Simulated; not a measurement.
**C2H7NSi: geometry optimisation in Python**

Aim: a geometry optimisation, for C2H7NSi, run from a script. SMILES: C=C(N)[SiH3].

All numbers are computed with an electronic-structure code through its Python package. Level of theory: PBE+D3(BJ)/def2-SVP.

## Step 1: The structure

Bond lengths: C1–C2 1.308 Å, C2–N3 1.382 Å, C2–Si4 1.917 Å, C1–H5 1.120 Å, C1–H6 1.116 Å, N3–H7 1.042 Å, N3–H8 1.043 Å, Si4–H9 1.518 Å, Si4–H10 1.489 Å, Si4–H11 1.406 Å. Angles (14 of 15 angles, heavy atoms first): C1–C2–N3 122.0°, C1–C2–Si4 119.2°, N3–C2–Si4 118.7°, C2–C1–H5 123.2°, C2–C1–H6 123.4°, C2–N3–H7 113.0°, C2–N3–H8 111.5°, C2–Si4–H9 105.5°, C2–Si4–H10 107.0°, C2–Si4–H11 111.3°, H5–C1–H6 112.6°, H7–N3–H8 108.9°, H9–Si4–H10 108.1°, H9–Si4–H11 111.0°.

No structure file is read: the coordinates are typed or built in the script.

## Step 2: The code

Contents of opt_c2h7nsi.py:

```python
'''Relax the C2H7NSi molecule.'''

import itertools

import dft as az
from ase import Atoms
from ase.data import atomic_numbers, covalent_radii
import numpy as np

BASIS = 'def2-SVP'
FUNCTIONAL = 'PBE'
DISPERSION = 'd3bj'


def main() -> None:
    atoms = Atoms(['C', 'C', 'N', 'Si', 'H', 'H', 'H', 'H', 'H', 'H', 'H'], positions=[
        (0.034, 1.4687, 0.3639),
        (-0.1429, 0.1743, 0.2986),
        (-0.5419, -0.5662, 1.3951),
        (0.2606, -0.7435, -1.335),
        (0.2731, 2.1011, -0.529),
        (-0.209, 2.0776, 1.2674),
        (-0.1095, -1.5138, 1.4262),
        (-0.3322, -0.0701, 2.2883),
        (-1.0139, -0.6863, -2.1572),
        (0.5193, -2.1669, -0.9825),
        (1.3277, -0.1318, -2.0153),
    ])
    mol = az.Crystal.molecule_from_ase(atoms)

    job = mol.calculation().basis(gaussian=BASIS).functional(FUNCTIONAL, dispersion=DISPERSION)
    symbols = [site.symbol for site in mol.cartesian_sites]
    start = np.array([site.position_ang for site in mol.cartesian_sites], dtype=float)
    def progress(event):
        if event['event'] == 'relax_step':
            row = event['data']
            print(f'step {row["step"]:3d}  E = {row["lagrangian_ev"]:.6f} eV  largest force component {row["allowed_force_max_ev_ang"]:.4f} eV/A')


    summary = job.relax(force_tolerance=0.005).session().plan().execute(on_event=progress).report
    end = np.array(summary['positions_ang'])

    print('reference energy %16.6f eV' % summary['reference_energy_ev'])
    print('total energy     %16.6f eV' % summary['free_energy_ev'])
    print('occupied orbitals outside the frozen core (up, down):', summary['n_occupied'], ' frozen:', summary['n_frozen'], ' virtual:', summary['n_virtual'])

    # pairs closer than 1.2 times the sum of covalent radii, before or after
    radius = [covalent_radii[atomic_numbers[s]] for s in symbols]
    span = lambda where, i, j: np.linalg.norm(where[i] - where[j])
    bonded = [(i, j) for i, j in itertools.combinations(range(len(symbols)), 2) if min(span(start, i, j), span(end, i, j)) < 1.2 * (radius[i] + radius[j])]
    print('pair        before    after (A)')
    for i, j in bonded:
        print(f'{symbols[i]}{i}-{symbols[j]}{j}'.ljust(10), f'{span(start, i, j):8.4f} {span(end, i, j):8.4f}')

    charges = summary['charge_distribution']
    dipole = np.array(charges['dipole_moment_e_ang']) * 4.803205
    print('dipole (D): {:.3f} {:.3f} {:.3f}, length {:.3f}'.format(*dipole, np.linalg.norm(dipole)))
    print('atom  Mulliken   Lowdin')
    for symbol, m, l in zip(symbols, charges['mulliken_charges_e'], charges['lowdin_charges_e']):
        print(f'{symbol:4s} {m:9.3f} {l:8.3f}')


if __name__ == '__main__':
    main()
```

## Step 3: Running it

Started as:

```
$ python opt_c2h7nsi.py
```

Standard output:

```text
step   1  E = -11540.646518 eV  largest force component 4.0315 eV/A
step   2  E = -11540.899354 eV  largest force component 0.6407 eV/A
step   3  E = -11540.945243 eV  largest force component 0.3271 eV/A
step   4  E = -11540.961911 eV  largest force component 0.2029 eV/A
step   5  E = -11540.971418 eV  largest force component 0.1133 eV/A
step   6  E = -11540.970799 eV  largest force component 0.2427 eV/A
step   7  E = -11540.978418 eV  largest force component 0.0746 eV/A
step   8  E = -11540.981663 eV  largest force component 0.0373 eV/A
step   9  E = -11540.981500 eV  largest force component 0.0573 eV/A
step  10  E = -11540.982467 eV  largest force component 0.0139 eV/A
step  11  E = -11540.982606 eV  largest force component 0.0089 eV/A
step  12  E = -11540.982656 eV  largest force component 0.0063 eV/A
step  13  E = -11540.982678 eV  largest force component 0.0042 eV/A
reference energy    -11540.759877 eV
total energy        -11540.982714 eV
occupied orbitals outside the frozen core (up, down): [20, 20]  frozen: 0  virtual: [75, 75]
pair        before    after (A)
C0-C1        1.3081   1.3606
C0-H4        1.1200   1.0984
C0-H5        1.1163   1.1046
C1-N2        1.3820   1.3924
C1-Si3       1.9167   1.8928
N2-H6        1.0421   1.0217
N2-H7        1.0430   1.0243
Si3-H8       1.5178   1.5060
Si3-H9       1.4890   1.5097
Si3-H10      1.4056   1.5010
dipole (D): 0.189 -0.776 1.478, length 1.680
atom  Mulliken   Lowdin
C       -0.087   -0.092
C       -0.190   -0.228
N       -0.116    0.173
Si       0.310    0.328
H        0.025    0.007
H        0.011    0.001
H        0.120    0.013
H        0.107    0.013
H       -0.050   -0.070
H       -0.073   -0.078
H       -0.058   -0.065
```

It took 43 s on 1 thread of Arm Neoverse V1, shared host; peak memory 0.2 GiB.

Lines on the test bed's own set-up are left out of the output.

## Step 4: Size and end state of the run

From the engine's report, whether the script printed it or not:

```tsv
item	value
SCF cycles in all	121
orbitals	95
total energy (eV)	-11540.98271
```

## Step 5: The relaxation, step by step

The steps of the relaxation:

| step | E - E(step 1) (eV) | largest force component (eV/Å) |
| --- | --- | --- |
| 1 | 0.0000 | 4.0315 |
| 2 | -0.2528 | 0.6407 |
| 3 | -0.2987 | 0.3271 |
| 4 | -0.3154 | 0.2029 |
| 5 | -0.3249 | 0.1133 |
| 6 | -0.3243 | 0.2427 |
| 7 | -0.3319 | 0.0746 |
| 8 | -0.3351 | 0.0373 |
| 9 | -0.3350 | 0.0573 |
| 10 | -0.3359 | 0.0139 |
| 11 | -0.3361 | 0.0089 |
| 12 | -0.3361 | 0.0063 |
| 13 | -0.3362 | 0.0042 |

Step 1 is the start. Steps 6, 9 were tried and not accepted.

Before: Bond lengths: C1–C2 1.308 Å, C2–N3 1.382 Å, C2–Si4 1.917 Å, C1–H5 1.120 Å, C1–H6 1.116 Å, N3–H7 1.042 Å, N3–H8 1.043 Å, Si4–H9 1.518 Å, Si4–H10 1.489 Å, Si4–H11 1.406 Å. Angles (14 of 15 angles, heavy atoms first): C1–C2–N3 122.0°, C1–C2–Si4 119.2°, N3–C2–Si4 118.7°, C2–C1–H5 123.2°, C2–C1–H6 123.4°, C2–N3–H7 113.0°, C2–N3–H8 111.5°, C2–Si4–H9 105.5°, C2–Si4–H10 107.0°, C2–Si4–H11 111.3°, H5–C1–H6 112.6°, H7–N3–H8 108.9°, H9–Si4–H10 108.1°, H9–Si4–H11 111.0°.

After: Bond lengths: C1–C2 1.361 Å, C2–N3 1.392 Å, C2–Si4 1.893 Å, C1–H5 1.098 Å, C1–H6 1.105 Å, N3–H7 1.022 Å, N3–H8 1.024 Å, Si4–H9 1.506 Å, Si4–H10 1.510 Å, Si4–H11 1.501 Å. Angles (14 of 15 angles, heavy atoms first): C1–C2–N3 124.4°, C1–C2–Si4 119.3°, N3–C2–Si4 116.0°, C2–C1–H5 121.1°, C2–C1–H6 121.7°, C2–N3–H7 116.6°, C2–N3–H8 116.2°, C2–Si4–H9 111.5°, C2–Si4–H10 109.2°, C2–Si4–H11 109.6°, H5–C1–H6 117.2°, H7–N3–H8 112.2°, H9–Si4–H10 107.1°, H9–Si4–H11 109.7°.

## Step 6: What came out

| quantity | value |
| --- | --- |
| total energy | -11540.9827 eV |
| dipole moment | 1.68 D |
| moves of the relaxation | 10 |
| energy gained | 0.336 eV |
| last largest force component | 0.0042 eV/Å |

What this shows: The relaxation took 10 moves; the largest shift is 0.486 Å. The end point is the stationary point reached from this start; no frequency run checks that it is a minimum, and the basis set is modest. The Löwdin charges here are taken after orthogonalising the functions within each atom; they differ from plain Löwdin charges, and their signs can be unphysical. Total less reference energy is the dispersion correction.
